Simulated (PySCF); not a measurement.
# C2H7GaO: NMR shifts at several levels of theory

Aim: compute the NMR shifts of C2H7GaO (`C[O][GaH][CH3]`) at several levels, and see how far they spread and what each costs.

Programs: PySCF 2.14.0, with density-fitted response routines of our own. Each step states its level of theory. These are calculated values for one molecule in the gas phase, unless marked as measured. Atoms count from 0, in the outputs and in this text.

1 further run of the same task is left out (for a known fault of the program).

## (1) Starting geometry

11 atoms, charge 0, multiplicity 1; geometry from: GFN2-xTB. The atoms were then displaced at random by about 0.01 Å, so the start is not that level's minimum.

Bonds of the start (Å): C0–O1 1.39, O1–Ga2 1.71, Ga2–C3 2.07, C0–H4 1.09, C0–H5 1.09, C0–H6 1.12, Ga2–H7 1.57, C3–H8 1.10, C3–H9 1.09, C3–H10 1.05.

## (2) Optimising the geometry at PBE0-D3(BJ)/def2-SVP

What the job is given:

```
{"job": {"xc": "PBE0", "basis": "def2-SVP", "d3": "d3bj", "grid": 1, "shake": 0.01, "kind": "geom"}, "charge": 0, "multiplicity": 1}
C     -2.189870    -0.508970     0.288410
O     -0.884790    -0.049800     0.123070
Ga     0.514560     0.840170    -0.283400
C      2.287300    -0.039030     0.323800
H     -2.367170    -1.406460    -0.302050
H     -2.403720    -0.689100     1.337540
H     -2.910050     0.270830    -0.059060
H      0.308140     2.197940    -1.041550
H      2.060630    -1.105120     0.454410
H      2.567570     0.351360     1.303990
H      3.055510     0.112340    -0.375890
```

Command:

```console
OMP_NUM_THREADS=1 python probes_run.py task.json out
```

The driver reads the jobs from task.json and runs them one after another.

Output:

```text
step   0  E = -2079.70278580  max force = 0.054626
step   1  E = -2079.71312415  max force = 0.017589
step   2  E = -2079.71488918  max force = 0.007436
step   3  E = -2079.71701663  max force = 0.012256
step   4  E = -2079.71817155  max force = 0.011246
step   5  E = -2079.71888428  max force = 0.004880
step   6  E = -2079.71904714  max force = 0.001050
step   7  E = -2079.71905773  max force = 0.000377
optimisation converged
```

It took 35 s on 1 thread of Arm Neoverse V1, shared host; peak memory 0.44 GiB.

Step by step:

| step | energy from step 0 (eV) | largest force component (eV/Å) |
| --- | --- | --- |
| 0 | 0.0000 | 2.8090 |
| 1 | -0.2813 | 0.9045 |
| 2 | -0.3293 | 0.3824 |
| 3 | -0.3872 | 0.6302 |
| 4 | -0.4187 | 0.5783 |
| 5 | -0.4381 | 0.2509 |
| 6 | -0.4425 | 0.0540 |
| 7 | -0.4428 | 0.0194 |

Distances of close pairs at the start and the end, largest changes first:

| bond | before (Å) | after (Å) | change (Å) |
| --- | --- | --- | --- |
| Ga2–C3 | 2.070 | 1.952 | -0.118 |
| O1–Ga2 | 1.707 | 1.790 | +0.083 |
| C3–H10 | 1.050 | 1.100 | +0.050 |
| C0–H5 | 1.086 | 1.106 | +0.020 |
| C0–H4 | 1.089 | 1.106 | +0.017 |
| C3–H9 | 1.092 | 1.102 | +0.010 |
| C0–H6 | 1.117 | 1.109 | -0.008 |
| Ga2–H7 | 1.569 | 1.571 | +0.002 |

The final coordinates are the input of the step that follows.

| at the end point | value |
| --- | --- |
| point group (found at 0.08 Å tolerance) | C1 |
| rotational constants (GHz, main isotopes) | 15.442, 2.608, 2.296 |
| dipole moment (D) | 0.98 |

## (3) Nuclear shieldings: PBE0/6-31G*

What the job is given:

```
{"job": {"kind": "nmr", "xc": "PBE0", "basis": "6-31G*", "pop": true}, "charge": 0, "multiplicity": 1}
C     -2.164249    -0.407719     0.242705
O     -0.792443    -0.568252     0.418416
Ga     0.481514     0.564164    -0.128157
C      2.297532    -0.006590     0.302049
H     -2.572808    -1.198992    -0.413337
H     -2.690025    -0.486104     1.212035
H     -2.442940     0.567222    -0.205676
H     -0.047566     1.851936    -0.855917
H      2.329312    -1.093353     0.464407
H      2.632999     0.487839     1.228001
H      3.006799     0.263812    -0.494605
```

Level: GIAO PBE0/6-31G* NMR shielding, non-relativistic, gas phase.

Output:

```text
coarse grid: 40264 points
cycle   1  E = -2079.6461787459  dE = -3.171e-01  |g| = 8.779e-01  |ddm| = 2.922e+00
cycle   2  E = -2079.0848025121  dE =  5.614e-01  |g| = 1.837e+00  |ddm| = 2.202e+00
cycle   3  E = -2079.7755027996  dE = -6.907e-01  |g| = 2.520e-01  |ddm| = 1.718e+00
cycle   4  E = -2079.7877379537  dE = -1.224e-02  |g| = 8.069e-02  |ddm| = 2.510e-01
cycle   5  E = -2079.7888704078  dE = -1.132e-03  |g| = 9.167e-03  |ddm| = 6.795e-02
cycle   6  E = -2079.7888897459  dE = -1.934e-05  |g| = 3.591e-03  |ddm| = 1.330e-02
cycle   7  E = -2079.7888920905  dE = -2.345e-06  |g| = 8.602e-04  |ddm| = 3.005e-03
final grid: 84520 points
cycle   8  E = -2079.7889483234  dE =  6.139e-08  |g| = 1.055e-03  |ddm| = 1.842e-03
cycle   9  E = -2079.7889481227  dE =  2.007e-07  |g| = 1.383e-03  |ddm| = 2.144e-03
cycle  10  E = -2079.7889486139  dE = -4.913e-07  |g| = 1.698e-04  |ddm| = 1.232e-03
cycle  11  E = -2079.7889486196  dE = -5.623e-09  |g| = 1.451e-05  |ddm| = 1.324e-04
cycle  12  E = -2079.7889486196  dE = -5.411e-11  |g| = 4.536e-06  |ddm| = 1.542e-05
converged SCF energy = -2079.7889486196

GIAO shielding tensors (ppm)
atom      isotropic    diamagn.    paramagn.     s11        s22        s33       span
  0 C      137.348     241.142    -103.794    111.075    112.339    188.630     77.555
  1 O      207.861     387.325    -179.464     -5.751    273.698    355.636    361.387
  2 Ga    1500.871    2642.494   -1141.623   1389.125   1397.889   1715.599    326.474
  3 C      195.573     244.936     -49.363    184.654    196.009    206.057     21.403
  4 H       28.021      27.949       0.072     24.000     25.742     34.321     10.321
  5 H       28.015      27.872       0.143     24.050     25.770     34.224     10.174
  6 H       27.806      28.417      -0.610     23.650     25.996     33.773     10.124
  7 H       25.541      28.719      -3.178     19.200     20.400     37.023     17.823
  8 H       31.733      28.407       3.326     26.155     29.884     39.159     13.004
  9 H       32.041      28.161       3.881     27.288     29.101     39.735     12.446
 10 H       31.939      28.147       3.791     27.112     28.937     39.767     12.654
```

It took 7.3 s on 1 thread of Arm Neoverse V1, shared host; peak memory 0.47 GiB.

The references, computed at this level on geometries of the same kind, shield at (ppm): 1H TMS 31.96, 13C TMS 194.1, 17O H2O 324.2, 71Ga GaH4- 1880. Their shielding less the atom's gives the shift. The references are single molecules in the gas phase, so shifts against H2O, NH3, PH3, H3PO4 or CFCl3 are not on the usual liquid scales and can be off by tens of ppm. Shifts against hydride references such as AlH4− lie on their own scale. Atoms listed in one row are averaged.

| atoms | environment | σ (ppm) | δ (ppm) |
| --- | --- | --- | --- |
| C0 | methyl carbon bonded to O | 137.3 | 56.8 |
| C3 | methyl carbon bonded to Ga | 195.6 | -1.4 |
| H7 | hydrogen on a Ga bonded to C, O | 25.54 | 6.42 |
| H4, H5, H6 | hydrogen on a methyl carbon bonded to O | 27.95 | 4.02 |
| H8, H9, H10 | hydrogen on a methyl carbon bonded to Ga | 31.90 | 0.06 |
| O1 | oxygen bonded to C, Ga | 207.9 | 116.3 |
| Ga2 | Ga bonded to C, O, H | 1501 | 379 |

The run also stored atomic charges by several schemes (e):

| atoms | Mulliken | IAO | Hirshfeld | ESP fit |
| --- | --- | --- | --- | --- |
| C0 | -0.23 | -0.18 | -0.03 | -0.02 |
| O1 | -0.58 | -0.59 | -0.29 | -0.49 |
| Ga2 | 0.35 | 0.79 | 0.45 | 0.80 |
| C3 | -0.66 | -0.72 | -0.22 | -0.88 |

Mayer bond orders: C0–O1 0.93, O1–Ga2 1.02, Ga2–C3 1.04.

## (4) NMR shieldings: PBE0/def2-SVP

The job, as its differences from that of step 3:

```diff
@@ -1,2 +1,2 @@
-{"job": {"kind": "nmr", "xc": "PBE0", "basis": "6-31G*", "pop": true}, "charge": 0, "multiplicity": 1}
+{"job": {"kind": "nmr", "xc": "PBE0", "basis": "def2-SVP", "pop": true}, "charge": 0, "multiplicity": 1}
 C     -2.164249    -0.407719     0.242705
```

Level: GIAO PBE0/def2-SVP NMR shielding, non-relativistic, gas phase.

Output:

```text
coarse grid: 40264 points
cycle   1  E = -2079.5776891189  dE = -3.556e-01  |g| = 8.529e-01  |ddm| = 3.163e+00
cycle   2  E = -2079.0548374615  dE =  5.229e-01  |g| = 1.778e+00  |ddm| = 2.201e+00
cycle   3  E = -2079.7019668262  dE = -6.471e-01  |g| = 2.348e-01  |ddm| = 1.721e+00
cycle   4  E = -2079.7125952754  dE = -1.063e-02  |g| = 7.960e-02  |ddm| = 2.469e-01
cycle   5  E = -2079.7137485920  dE = -1.153e-03  |g| = 8.422e-03  |ddm| = 6.769e-02
cycle   6  E = -2079.7137669098  dE = -1.832e-05  |g| = 2.891e-03  |ddm| = 1.196e-02
cycle   7  E = -2079.7137686014  dE = -1.692e-06  |g| = 7.503e-04  |ddm| = 2.694e-03
final grid: 84520 points
cycle   8  E = -2079.7138363637  dE =  2.815e-08  |g| = 8.853e-04  |ddm| = 1.607e-03
cycle   9  E = -2079.7138362563  dE =  1.074e-07  |g| = 1.097e-03  |ddm| = 1.815e-03
cycle  10  E = -2079.7138365700  dE = -3.137e-07  |g| = 1.275e-04  |ddm| = 1.030e-03
cycle  11  E = -2079.7138365731  dE = -3.162e-09  |g| = 1.345e-05  |ddm| = 9.947e-05
cycle  12  E = -2079.7138365732  dE = -4.638e-11  |g| = 4.920e-06  |ddm| = 1.574e-05
converged SCF energy = -2079.7138365732

GIAO shielding tensors (ppm)
atom      isotropic    diamagn.    paramagn.     s11        s22        s33       span
  0 C      137.904     238.655    -100.751    111.844    112.105    189.763     77.919
  1 O      215.646     394.554    -178.909      7.031    278.280    361.626    354.595
  2 Ga    1430.814    2640.622   -1209.809   1295.941   1333.695   1662.805    366.864
  3 C      198.515     245.662     -47.146    188.824    199.619    207.103     18.280
  4 H       27.528      28.075      -0.546     23.498     25.071     34.016     10.518
  5 H       27.519      27.736      -0.217     23.524     25.103     33.929     10.405
  6 H       27.409      29.001      -1.592     23.458     25.561     33.208      9.750
  7 H       25.624      29.388      -3.763     19.736     20.586     36.552     16.816
  8 H       31.090      29.602       1.488     25.737     28.831     38.703     12.966
  9 H       31.415      28.586       2.829     26.831     28.201     39.214     12.383
 10 H       31.342      28.464       2.878     26.711     28.098     39.216     12.506
```

It took 8.4 s on 1 thread of Arm Neoverse V1, shared host; peak memory 0.53 GiB.

In short: δ C0 55.8, C3 -4.8, O1 127.4, Ga2 389, H7 5.72, H4 3.86 ppm (means over like atoms).

## (5) Nuclear shieldings: PBE0/def2-TZVP

The job, as its differences from that of step 4:

```diff
@@ -1,2 +1,2 @@
-{"job": {"kind": "nmr", "xc": "PBE0", "basis": "def2-SVP", "pop": true}, "charge": 0, "multiplicity": 1}
+{"job": {"kind": "nmr", "xc": "PBE0", "basis": "def2-TZVP", "pop": true}, "charge": 0, "multiplicity": 1}
 C     -2.164249    -0.407719     0.242705
```

Method: GIAO PBE0/def2-TZVP NMR shielding, non-relativistic, gas phase.

Output:

```text
coarse grid: 40264 points
cycle   1  E = -2079.9747939371  dE = -3.132e-01  |g| = 1.056e+00  |ddm| = 2.325e+00
cycle   2  E = -2079.3536873182  dE =  6.211e-01  |g| = 2.078e+00  |ddm| = 1.884e+00
cycle   3  E = -2080.1175503138  dE = -7.639e-01  |g| = 3.397e-01  |ddm| = 1.510e+00
cycle   4  E = -2080.1377071568  dE = -2.016e-02  |g| = 8.549e-02  |ddm| = 2.343e-01
cycle   5  E = -2080.1386524545  dE = -9.453e-04  |g| = 1.407e-02  |ddm| = 5.787e-02
cycle   6  E = -2080.1386942957  dE = -4.184e-05  |g| = 5.554e-03  |ddm| = 1.412e-02
cycle   7  E = -2080.1387000788  dE = -5.783e-06  |g| = 1.314e-03  |ddm| = 3.575e-03
final grid: 84520 points
cycle   8  E = -2080.1386859831  dE =  1.891e-07  |g| = 1.678e-03  |ddm| = 2.455e-03
cycle   9  E = -2080.1386853803  dE =  6.028e-07  |g| = 2.323e-03  |ddm| = 2.690e-03
cycle  10  E = -2080.1386866877  dE = -1.307e-06  |g| = 3.092e-04  |ddm| = 1.566e-03
cycle  11  E = -2080.1386867050  dE = -1.735e-08  |g| = 2.889e-05  |ddm| = 1.721e-04
cycle  12  E = -2080.1386867052  dE = -1.655e-10  |g| = 6.829e-06  |ddm| = 2.254e-05
converged SCF energy = -2080.1386867052

GIAO shielding tensors (ppm)
atom      isotropic    diamagn.    paramagn.     s11        s22        s33       span
  0 C      128.281     240.507    -112.226     99.199    100.355    185.289     86.089
  1 O      216.476     384.456    -167.980     20.709    272.872    355.847    335.137
  2 Ga    1312.896    2644.855   -1331.960   1153.686   1226.578   1558.423    404.736
  3 C      192.581     245.561     -52.980    182.238    193.596    201.907     19.669
  4 H       27.515      28.279      -0.764     23.596     24.992     33.957     10.360
  5 H       27.511      28.086      -0.575     23.603     25.052     33.878     10.275
  6 H       27.404      28.586      -1.182     23.591     25.361     33.259      9.669
  7 H       25.580      28.893      -3.312     19.988     20.434     36.320     16.332
  8 H       31.365      29.493       1.872     26.324     29.214     38.555     12.231
  9 H       31.653      28.708       2.945     27.351     28.537     39.072     11.721
 10 H       31.560      28.724       2.836     27.170     28.413     39.098     11.927
```

Wall time 18 s (1 thread of Arm Neoverse V1, shared host); peak memory 0.95 GiB.

This run: δ C0 58.4, C3 -5.9, O1 116.1, Ga2 433, H7 5.90, H4 4.00 ppm (means over like atoms).

[end of part 1 of 2]
